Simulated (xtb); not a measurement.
**CH6ClGeN (SMILES C[NH][GeH2][Cl]): GFN1-xTB**

Aim: the vertical singlet–triplet gap of CH6ClGeN at GFN1-xTB, from 2 runs. 

The results are computed with xtb 6.7.1.

16 further runs of the same task are left out: 16 set aside as unsound or not needed.

**1. The molecule**

CH6ClGeN: 10 atoms, total charge 0, spin state singlet. SMILES: `C[NH][GeH2][Cl]`. The shape is that of a PBE0-D4/def2-TZVP optimisation. This is one conformer, not always the lowest.

Bond lengths: C1–N2 1.452 Å, N2–Ge3 1.813 Å, Ge3–Cl4 2.179 Å, C1–H5 1.097 Å, C1–H6 1.093 Å, C1–H7 1.093 Å, N2–H8 1.010 Å, Ge3–H9 1.531 Å, Ge3–H10 1.530 Å. Some angles: C1–N2–Ge3 119.8°, N2–Ge3–Cl4 112.1°, C1–N2–H8 112.3°, Ge3–N2–H8 113.7°, N2–C1–H5 114.0°, N2–C1–H6 110.1°, N2–C1–H7 109.5°, N2–Ge3–H9 108.6°, N2–Ge3–H10 109.0°, Cl4–Ge3–H9 105.3°.

**2. Energy and gradient at GFN1-xTB**

Contents of .CHRG:

```
0
```

Contents of .UHF:

```
0
```

Contents of coord:

```
$coord
      0.159114939693      1.913536673796     -1.866671465905  c
     -1.189393622839      0.810314562240      0.253223300700  n
      0.267018301410     -1.696596114689      2.080021545376  ge
      1.036136834132     -5.032151697266     -0.210137545058  cl
      0.263994739610      0.681624213153     -3.530764291251  h
     -0.734914489867      3.688934367882     -2.428864987982  h
      2.093438600860      2.360645874883     -1.296919039331  h
     -3.030175840837      0.498320779064     -0.144186103309  h
      2.856698982597     -0.787637848744      2.995026934919  h
     -1.564882203803     -2.533744787898      4.155129802827  h
$end
```

The run is started by

```bash
$ xtb coord --json --grad --gfn 1 > xtb.out 2> xtb.err
```

The program printed:

```text
* xtb version 6.7.1
[...]
          :  # basis functions                  40          :
[...]
          :  # electrons                        26          :
[...]
          :  Hamiltonian                  GFN1-xTB          :
[...]
          :  net charge                          0          :
          :  unpaired electrons                  0          :
[...]
   *** convergence criteria satisfied after 11 iterations ***
[...]
         ::                     SUMMARY                     ::
         :::::::::::::::::::::::::::::::::::::::::::::::::::::
         :: total energy             -14.510266112107 Eh    ::
         :: gradient norm              0.033790783438 Eh/a0 ::
         :: HOMO-LUMO gap              5.225330678145 eV    ::
         ::.................................................::
         :: SCC energy               -14.607363016996 Eh    ::
         :: -> electrostatic           0.030626314417 Eh    ::
         :: repulsion energy           0.100446350561 Eh    ::
         :: dispersion energy         -0.003349445671 Eh    ::
         :: halogen bond corr.         0.000000000000 Eh    ::
         :: add. restraining           0.000000000000 Eh    ::
         :: total charge              -0.000000000000 e     ::
         :::::::::::::::::::::::::::::::::::::::::::::::::::::
[...]
        13        2.0000           -0.3957139             -10.7679 (HOMO)
        14                         -0.2036865              -5.5426 (LUMO)
[...]
     #   Z sym  total        # sym  WBO       # sym  WBO       # sym  WBO
 ---------------------------------------------------------------------------
     1   6 c    3.979 --     6 h    0.987     2 n    0.983     7 h    0.977
                             5 h    0.976
     2   7 n    3.121 --     3 ge   1.054     1 c    0.983     8 h    0.933
     3  32 ge   4.232 --     4 cl   1.280     2 n    1.054    10 h    0.904
                             9 h    0.904
     4  17 cl   1.405 --     3 ge   1.280
     5   1 h    1.009 --     1 c    0.976
     6   1 h    1.014 --     1 c    0.987
     7   1 h    1.008 --     1 c    0.977
     8   1 h    0.964 --     2 n    0.933
     9   1 h    1.000 --     3 ge   0.904
    10   1 h    1.000 --     3 ge   0.904
 ---------------------------------------------------------------------------
[...]
          | TOTAL ENERGY              -14.510266112107 Eh   |
          | GRADIENT NORM               0.033790783438 Eh/α |
          | HOMO-LUMO GAP               5.225330678145 eV   |
           -------------------------------------------------
[...]
```

Standard error:

```text
normal termination of xtb
```

It took 0.034 s on 1 thread of Intel Xeon Platinum 8488C (Sapphire Rapids), shared host.

**3. The triplet**

Contents of input.xyz:

```xyz
10

C      0.08420000     1.01260000    -0.98780000
N     -0.62940000     0.42880000     0.13400000
Ge     0.14130000    -0.89780000     1.10070000
Cl     0.54830000    -2.66290000    -0.11120000
H      0.13970000     0.36070000    -1.86840000
H     -0.38890000     1.95210000    -1.28530000
H      1.10780000     1.24920000    -0.68630000
H     -1.60350000     0.26370000    -0.07630000
H      1.51170000    -0.41680000     1.58490000
H     -0.82810000    -1.34080000     2.19880000
```

The run is started by

```bash
$ xtb input.xyz --grad -u 2 --json --gfn1 -P 1 > run.log
```

The program printed:

```text
* xtb version 6.7.1
[...]
[WARNING] Please study the warnings concerning your input carefully
-1- prog_main_parseArguments: The use of '--gfn1' is discouraged, please use '--gfn 1' next time
########################################################################
[...]
          :  # basis functions                  40          :
[...]
          :  # electrons                        26          :
[...]
          :  Hamiltonian                  GFN1-xTB          :
[...]
          :  net charge                          0          :
          :  unpaired electrons                  2          :
[...]
   *** convergence criteria satisfied after 18 iterations ***
[...]
         ::                     SUMMARY                     ::
         :::::::::::::::::::::::::::::::::::::::::::::::::::::
         :: total energy             -14.275756255602 Eh    ::
         :: gradient norm              0.086493915805 Eh/a0 ::
         :: HOMO-LUMO gap              0.057943278011 eV    ::
         ::.................................................::
         :: SCC energy               -14.372853160494 Eh    ::
         :: -> electrostatic           0.011622742393 Eh    ::
         :: repulsion energy           0.100446350563 Eh    ::
         :: dispersion energy         -0.003349445671 Eh    ::
         :: halogen bond corr.         0.000000000000 Eh    ::
         :: add. restraining           0.000000000000 Eh    ::
         :: total charge              -0.000000000000 e     ::
         :::::::::::::::::::::::::::::::::::::::::::::::::::::
[...]
        14        0.7541           -0.1732202              -4.7136 (HOMO)
        15        0.2459           -0.1710908              -4.6556 (LUMO)
[...]
     #   Z sym  total        # sym  WBO       # sym  WBO       # sym  WBO
 ---------------------------------------------------------------------------
     1   6 C    3.920 --     2 N    1.082     7 H    0.950     6 H    0.944
                             5 H    0.903
     2   7 N    2.955 --     1 C    1.082     8 H    0.913     3 Ge   0.710
                             4 Cl   0.103
     3  32 Ge   3.976 --     4 Cl   1.178     9 H    0.920    10 H    0.906
                             2 N    0.710     7 H    0.123     8 H    0.102
     4  17 Cl   1.380 --     3 Ge   1.178     2 N    0.103
     5   1 H    1.039 --     1 C    0.903
     6   1 H    1.022 --     1 C    0.944
     7   1 H    1.150 --     1 C    0.950     3 Ge   0.123
     8   1 H    1.081 --     2 N    0.913     3 Ge   0.102
     9   1 H    0.995 --     3 Ge   0.920
    10   1 H    0.985 --     3 Ge   0.906
[...]
          | TOTAL ENERGY              -14.275756255602 Eh   |
          | GRADIENT NORM               0.086493915805 Eh/α |
          | HOMO-LUMO GAP               0.057943278011 eV   |
           -------------------------------------------------
[...]
```

Standard error:

```text
normal termination of xtb
```

Run time: 0.038 s. Hardware: 1 thread of Intel Xeon Platinum 8488C (Sapphire Rapids), shared host.

**4. What came out**

At GFN1-xTB:

```
                                        quantity         value
                           singlet: total energy  -14.51027 Eh
                          singlet: dipole moment        1.98 D
                            singlet: HOMO energy     -10.77 eV
                            singlet: LUMO energy      -5.54 eV
                          singlet: HOMO–LUMO gap       5.23 eV
                      singlet: dispersion energy  -8.79 kJ/mol
               singlet: largest force on an atom    1.039 eV/Å
                           triplet: total energy  -14.27576 Eh
                          triplet: dipole moment        4.79 D
            triplet: HOMO energy (partly filled)      -4.71 eV
                            triplet: LUMO energy      -4.66 eV
                      triplet: dispersion energy  -8.79 kJ/mol
               triplet: largest force on an atom    2.898 eV/Å
vertical energy of the triplet above the singlet      6.381 eV
```

In words: The method runs without spin polarisation, so open shells lack the exchange term that lowers high spin: such gaps come out too high and can have the wrong sign. The largest force (singlet) is 1.04 eV/Å: the shape isn't a stationary point for this species at this level. At this shape the triplet lies 6.38 eV (616 kJ/mol) above the singlet. Mulliken charges (singlet) run from -0.45 on N2 to +0.34 on Ge3.
